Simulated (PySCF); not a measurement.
# C₁₄H₁₀O₄S₃: electronic excitations, NMR shifts

Aim: compute the electronic excitations, NMR shifts of C₁₄H₁₀O₄S₃ (`O=S1(=O)C=CC=C1Sc1ccc(C2=CC=CS2(=O)=O)cc1`).

Programs: PySCF 2.14.0, with routines of our own; each step states its level. All values are computed. Atoms count from 0.

### 1 The system as given

31 atoms, charge 0, multiplicity 1; geometry from: GFN2-xTB, altered.

### 2 Electronic excitations: TDDFT OLYP/MINI

What the job is given:

```
{"job": {"kind": "uv", "basis": "MINI", "grid": 1, "kgrid": 0, "vcut": 1.0, "nstates": 16, "ntriplets": 2, "tda": false, "delta": [], "pop": false, "xc": "OLYP", "scf": {"max_cycle": 53}}, "charge": 0, "multiplicity": 1}
O      2.055387     0.767423     1.094073
S      2.429562     0.169544     0.963235
O      2.125705    -1.683798     1.004912
C      4.383034    -0.448813     1.678505
C      5.348598    -0.426882     0.764266
C      4.925312    -0.357100    -0.619248
C      3.597788    -0.344578    -0.805392
S      2.697557    -0.228234    -2.260244
C      1.039184    -0.189679    -1.579804
C      0.430688    -1.375332    -1.198611
C     -0.820656    -1.333409    -0.620761
C     -1.477699    -0.111521    -0.436684
C     -2.784164    -0.037938     0.159264
C     -3.502703    -0.920815     0.863256
C     -4.835401    -0.490103     1.253807
C     -5.196893     0.722309     0.851482
S     -3.816958     1.443606    -0.053540
O     -4.146406     1.619611    -1.441490
O     -3.295651     2.582390     0.651036
C     -0.862314     1.066550    -0.870200
C      0.393987     1.028364    -1.439726
H      4.453163    -0.500275     2.743782
H      6.402541    -0.448504     0.993571
H      5.649235    -0.308265    -1.414705
H      0.938401    -2.317304    -1.335174
H     -1.294595    -2.251707    -0.313807
H     -3.156080    -1.899465     1.154989
H     -5.460329    -1.155096     1.830221
H     -6.116089     1.245502     1.013709
H     -1.367545     2.008913    -0.732419
H      0.881951     1.936006    -1.758688
```

With the program's defaults for keys left out, this is: TDDFT OLYP/MINI, vertical, gas phase, core orbitals frozen in the response, virtual orbitals cut by energy.

The run is started by

```bash
OMP_NUM_THREADS=1 python large_run.py task.json out
```

One launch serves the whole session: the jobs run in the order shown.

The program printed (excerpt; [...] marks lines left out):

```text
final grid: 126203 points
cycle   1  E = -2015.6747545912  dE =  1.116e+01  |g| = 1.381e+00  |ddm| = 1.202e+01
cycle   2  E = -2001.4371006847  dE =  1.424e+01  |g| = 4.607e+00  |ddm| = 1.313e+01
cycle   3  E = -2015.9192030834  dE = -1.448e+01  |g| = 1.134e+00  |ddm| = 1.252e+01
cycle   4  E = -2014.8935533354  dE =  1.026e+00  |g| = 1.629e+00  |ddm| = 4.949e+00
cycle   5  E = -2014.4763724298  dE =  4.172e-01  |g| = 1.337e+00  |ddm| = 6.448e+00
cycle   6  E = -2015.0272585231  dE = -5.509e-01  |g| = 1.526e+00  |ddm| = 6.546e+00
cycle   7  E = -2014.9874450127  dE =  3.981e-02  |g| = 1.561e+00  |ddm| = 7.049e-01
cycle   8  E = -2015.0321982071  dE = -4.475e-02  |g| = 1.519e+00  |ddm| = 2.299e-01
cycle   9  E = -2016.4348369414  dE = -1.403e+00  |g| = 4.579e-01  |ddm| = 3.624e+00
cycle  10  E = -2016.4477793107  dE = -1.294e-02  |g| = 3.961e-01  |ddm| = 2.100e+00
[... 6 cycles left out ...]
cycle  17  E = -2016.5233555617  dE = -4.392e-04  |g| = 1.748e-02  |ddm| = 1.497e-01
cycle  18  E = -2016.5234284641  dE = -7.290e-05  |g| = 1.216e-02  |ddm| = 6.982e-02
cycle  19  E = -2016.5234624066  dE = -3.394e-05  |g| = 6.300e-03  |ddm| = 3.438e-02
cycle  20  E = -2016.5234788237  dE = -1.642e-05  |g| = 2.222e-03  |ddm| = 1.857e-02
cycle  21  E = -2016.5234788640  dE = -4.029e-08  |g| = 9.789e-04  |ddm| = 7.485e-03
cycle  22  E = -2016.5234809302  dE = -2.066e-06  |g| = 1.949e-04  |ddm| = 3.317e-03
cycle  23  E = -2016.5234819000  dE = -9.699e-07  |g| = 3.015e-04  |ddm| = 1.025e-03
cycle  24  E = -2016.5234798221  dE =  2.078e-06  |g| = 2.011e-04  |ddm| = 1.324e-03
cycle  25  E = -2016.5234828857  dE = -3.064e-06  |g| = 1.108e-04  |ddm| = 9.649e-04
cycle  26  E = -2016.5234807110  dE =  2.175e-06  |g| = 6.174e-05  |ddm| = 5.278e-04
converged SCF energy = -2016.5234807110

Static polarisability (au): isotropic 201.879, principal 104.278 146.576 354.782

Singlet excitations
state   eV       nm        f      main configurations
  1   0.2739   4526.6   0.00004   H->L 1.00
  2   0.7284   1702.1   0.00810   H-1->L 0.99
  3   1.1080   1119.0   0.00118   H->L+1 0.98
  4   1.5089    821.7   0.00046   H-1->L+1 0.95
  5   1.5482    800.8   0.00593   H-2->L 0.98
  6   2.0474    605.6   0.00469   H->L+3 0.66, H->L+2 0.31
  7   2.1294    582.2   0.04921   H->L+2 0.62, H->L+3 0.28
  8   2.1786    569.1   0.01154   H-2->L+1 0.85
  9   2.3329    531.5   0.00070   H-1->L+2 0.96
 10   2.4542    505.2   0.00336   H-3->L 0.70, H-4->L 0.26
 11   2.4944    497.1   0.00370   H-1->L+3 0.58, H->L+4 0.20, H-4->L 0.11
 12   2.4996    496.0   0.00644   H->L+4 0.70, H-1->L+3 0.15
 13   2.5273    490.6   0.01065   H-4->L 0.54, H-3->L 0.20, H-1->L+3 0.19
 14   2.7634    448.7   0.00050   H-3->L+1 0.97
 15   2.8115    441.0   0.00410   H-5->L 0.97
 16   2.8930    428.6   0.00119   H-4->L+1 0.99

Triplet excitations (Tamm-Dancoff, eV): 0.2063 0.3750
```

It took 8.9 s on 1 thread of Arm Neoverse V2, shared host; peak memory 0.47 GiB.

The run ended normally, but its values are not to be used for the molecule: one atom of the first bond was moved so that the bond is 0.5 times as long; the basis MINI is minimal.

### 3 Electronic excitations: B3LPY/6-311G*

Settings changed since step 2:

```diff
@@ -1,4 +1,4 @@
-{"job": {"kind": "uv", "basis": "MINI", "grid": 1, "kgrid": 0, "vcut": 1.0, "nstates": 16, "ntriplets": 2, "tda": false, "delta": [], "pop": false, "xc": "OLYP", "scf": {"max_cycle": 53}}, "charge": 0, "multiplicity": 1}
+{"job": {"kind": "uv", "basis": "6-311G*", "grid": 1, "kgrid": 1, "vcut": 0.6, "nstates": 10, "ntriplets": 2, "tda": false, "delta": ["ip_vertical"], "pop": false, "xc": "B3LPY", "scf": {"conv": 0.1, "max_cycle": 55}}, "charge": 0, "multiplicity": 1}
 O      2.055387     0.767423     1.094073
-S      2.429562     0.169544     0.963235
+S      2.803737    -0.428334     0.832397
 O      2.125705    -1.683798     1.004912
```

Method: B3LPY/6-311G*.

The program printed:

```text
KeyError: "LibXCFunctional: name 'B3LPY' not found."
```

It took 0.02 s on 1 thread of Arm Neoverse V2, shared host.

Diagnosis: No functional is called B3LPY: the name is misspelt. Cure: type the name correctly.

### 4 Electronic excitations: B3LPY/def2-SVPD

Settings changed since step 3:

```diff
@@ -1,2 +1,2 @@
-{"job": {"kind": "uv", "basis": "6-311G*", "grid": 1, "kgrid": 1, "vcut": 0.6, "nstates": 10, "ntriplets": 2, "tda": false, "delta": ["ip_vertical"], "pop": false, "xc": "B3LPY", "scf": {"conv": 0.1, "max_cycle": 55}}, "charge": 0, "multiplicity": 1}
+{"job": {"kind": "uv", "basis": "def2-SVPD", "grid": 1, "kgrid": 0, "vcut": null, "nstates": 1, "ntriplets": 0, "tda": false, "delta": [], "pop": false, "xc": "B3LPY", "scf": {"max_cycle": 2}}, "charge": 0, "multiplicity": 1}
 O      2.055387     0.767423     1.094073
```

With the program's defaults for keys left out, this is: B3LPY/def2-SVPD.

The program printed:

```text
KeyError: "LibXCFunctional: name 'B3LPY' not found."
```

It took 0.03 s on 1 thread of Arm Neoverse V2, shared host.

Diagnosis: No functional is called B3LPY: the name is misspelt. The remedy is to type the name correctly.

### 5 NMR shifts: GIAO KT2/pcseg-1

Settings changed since step 4:

```diff
@@ -1,2 +1,2 @@
-{"job": {"kind": "uv", "basis": "def2-SVPD", "grid": 1, "kgrid": 0, "vcut": null, "nstates": 1, "ntriplets": 0, "tda": false, "delta": [], "pop": false, "xc": "B3LPY", "scf": {"max_cycle": 2}}, "charge": 0, "multiplicity": 1}
+{"job": {"kind": "nmr", "basis": "pcseg-1", "pop": false, "xc": "KT2", "scf": {"level_shift": 0.1}}, "charge": 0, "multiplicity": 1}
 O      2.055387     0.767423     1.094073
```

Method: GIAO KT2/pcseg-1 NMR shielding, non-relativistic, gas phase.

The program printed:

```text
final grid: 263280 points
cycle   1  E = -2057.4302559702  dE =  5.169e+00  |g| = 1.687e+00  |ddm| = 7.393e+00
cycle   2  E = -2054.9911635404  dE =  2.439e+00  |g| = 3.852e+00  |ddm| = 5.706e+00
cycle   3  E = -2057.9308037010  dE = -2.940e+00  |g| = 6.125e-01  |ddm| = 3.562e+00
cycle   4  E = -2058.0132343148  dE = -8.243e-02  |g| = 1.748e-01  |ddm| = 7.704e-01
cycle   5  E = -2058.0211994867  dE = -7.965e-03  |g| = 5.977e-02  |ddm| = 2.775e-01
cycle   6  E = -2058.0220380339  dE = -8.385e-04  |g| = 2.693e-02  |ddm| = 9.254e-02
cycle   7  E = -2058.0221613369  dE = -1.233e-04  |g| = 1.541e-02  |ddm| = 4.071e-02
cycle   8  E = -2058.0222129885  dE = -5.165e-05  |g| = 5.110e-03  |ddm| = 1.792e-02
cycle   9  E = -2058.0222158379  dE = -2.849e-06  |g| = 1.406e-03  |ddm| = 7.543e-03
cycle  10  E = -2058.0222154225  dE =  4.154e-07  |g| = 7.972e-04  |ddm| = 2.496e-03
cycle  11  E = -2058.0222159446  dE = -5.221e-07  |g| = 2.032e-04  |ddm| = 1.091e-03
cycle  12  E = -2058.0222172540  dE = -1.309e-06  |g| = 1.178e-04  |ddm| = 4.171e-04
cycle  13  E = -2058.0222152569  dE =  1.997e-06  |g| = 5.172e-05  |ddm| = 1.296e-04
level shift removed, Fock matrix diagonalised once more
converged SCF energy = -2058.0222152569

GIAO shielding tensors (ppm)
atom      isotropic    diamagn.    paramagn.     s11        s22        s33       span
  0 O      148.136     408.391    -260.255     73.837    117.132    253.438    179.602
  1 S      175.421    1056.265    -880.844     71.385    178.257    276.621    205.236
  2 O      143.369     405.103    -261.734     81.804    108.083    240.220    158.417
  3 C       69.267     268.261    -198.994      8.818     64.168    134.815    125.997
  4 C       72.985     252.041    -179.055    -19.790     66.780    171.966    191.756
  5 C       88.989     250.408    -161.419     10.647     97.772    158.550    147.903
  6 C       52.223     271.054    -218.831    -13.494     38.867    131.295    144.789
  7 S      363.903    1054.661    -690.758    218.440    395.114    478.154    259.713
  8 C       75.572     266.036    -190.464    -12.503     90.223    148.995    161.497
  9 C       58.249     258.351    -200.102    -33.601     47.180    161.168    194.769
 10 C       75.529     258.127    -182.598    -10.088     61.866    174.810    184.897
 11 C       67.665     261.908    -194.243    -15.809     42.323    176.480    192.289
 12 C       50.794     269.594    -218.800    -15.943     44.679    123.644    139.586
 13 C       83.507     254.133    -170.627      8.740     78.636    163.144    154.404
 14 C       72.563     252.517    -179.954    -21.470     68.873    170.285    191.755
 15 C       63.818     273.238    -209.420    -10.584     66.448    135.590    146.175
 16 S      173.699    1048.159    -874.459     64.783    184.395    271.921    207.137
 17 O      149.583     391.472    -241.889     86.223    109.966    252.560    166.337
 18 O      150.969     400.649    -249.680     96.200    109.345    247.362    151.161
 19 C       71.843     261.426    -189.583    -13.862     49.013    180.377    194.239
 20 C       58.974     256.432    -197.458    -37.536     51.801    162.657    200.193
 21 H       26.008      30.222      -4.214     24.395     25.439     28.191      3.796
 22 H       25.575      25.885      -0.311     24.243     25.471     27.010      2.767
 23 H       26.157      29.838      -3.681     23.738     24.968     29.766      6.028
 24 H       23.823      35.306     -11.483     20.946     22.396     28.126      7.181
 25 H       24.331      37.233     -12.902     19.813     24.268     28.913      9.100
 26 H       25.194      36.191     -10.996     21.799     24.967     28.817      7.018
 27 H       25.227      27.909      -2.682     23.486     25.495     26.701      3.215
 28 H       25.337      25.029       0.309     24.687     25.032     26.292      1.605
 29 H       23.634      38.779     -15.145     17.604     22.715     30.583     12.979
 30 H       23.859      34.714     -10.855     20.068     22.859     28.650      8.582
```

Wall time 39 s (1 thread of Arm Neoverse V2, shared host); peak memory 0.59 GiB.

Shifts follow as δ = σ(reference) − σ, with reference shieldings (ppm) from runs at the same level and on the same kind of geometry: $^{1}$H TMS 31.78, $^{13}$C TMS 195.1, $^{17}$O H2O 335.2. The references are single molecules in the gas phase, so shifts against H2O, NH3 or PH3 are not on the usual liquid scales. Atoms listed in one row are averaged.

| atoms | environment | σ (ppm) | δ (ppm) |
| --- | --- | --- | --- |
| C12 | fully substituted alkene carbon | 50.8 | 144.3 |
| C6 | fully substituted alkene carbon | 52.2 | 142.8 |
| C9, C20 | aromatic CH | 58.6 | 136.5 |
| C15 | alkene CH | 63.8 | 131.2 |
| C11 | substituted aromatic carbon | 67.7 | 127.4 |
| C3 | alkene CH | 69.3 | 125.8 |
| C14 | alkene CH | 72.6 | 122.5 |
| C4 | alkene CH | 73.0 | 122.1 |
| C10, C19 | aromatic CH | 73.7 | 121.4 |
| C8 | aromatic carbon bearing sulfur | 75.6 | 119.5 |
| C13 | alkene CH | 83.5 | 111.6 |
| C5 | alkene CH | 89.0 | 106.1 |
| H24, H30 | hydrogen on an aromatic CH | 23.84 | 7.94 |
| H25, H29 | hydrogen on an aromatic CH | 23.98 | 7.80 |
| H26 | hydrogen on an alkene CH | 25.19 | 6.59 |
| H27 | hydrogen on an alkene CH | 25.23 | 6.56 |
| H28 | hydrogen on an alkene CH | 25.34 | 6.45 |
| H22 | hydrogen on an alkene CH | 25.57 | 6.21 |
| H21 | hydrogen on an alkene CH | 26.01 | 5.77 |
| H23 | hydrogen on an alkene CH | 26.16 | 5.63 |
| O0, O2 | S=O oxygen | 145.8 | 189.4 |
| O17, O18 | S=O oxygen | 150.3 | 184.9 |
| S16 | sulfone sulfur | 174 | – |
| S1 | sulfone sulfur | 175 | – |
| S7 | sulfide sulfur | 364 | – |

Ring of atoms S1, C3, C4, C5, C6: NICS(0) -2.1, NICS(1) -2.1, NICS(1)zz 2.2 ppm.

Ring of atoms C8, C9, C10, C11, C19, C20: NICS(0) -7.2, NICS(1) -9.4, NICS(1)zz -24.3 ppm.

Ring of atoms C12, C13, C14, C15, S16: NICS(0) -1.5, NICS(1) -2.4, NICS(1)zz 0.8 ppm.

### 6 What came out

| quantity | value |
| --- | --- |
| $^{13}$C shifts against TMS (KT2/pcseg-1) | 144.3, 142.8, 136.5, 131.2, 127.4, 125.8, 122.5, 122.1, 121.4, 119.5, 111.6, 106.1 ppm |
| $^{1}$H shifts against TMS (KT2/pcseg-1) | 7.94, 7.80, 6.59, 6.56, 6.45, 6.21, 5.77, 5.63 ppm |
| $^{17}$O shifts against H2O (KT2/pcseg-1) | 189.4, 184.9 ppm |
| shieldings of S (KT2/pcseg-1) | S16 173.7, S1 175.4, S7 363.9 ppm |
| runs | 2 failed, 1 ended on unsound input |

**Reading.** At KT2/pcseg-1: Shielding is most anisotropic at S7 (span 260 ppm, paramagnetic term -691 ppm). NICS(1)zz of -24 ppm above the planar ring from C8 marks a diatropic (aromatic) ring current.
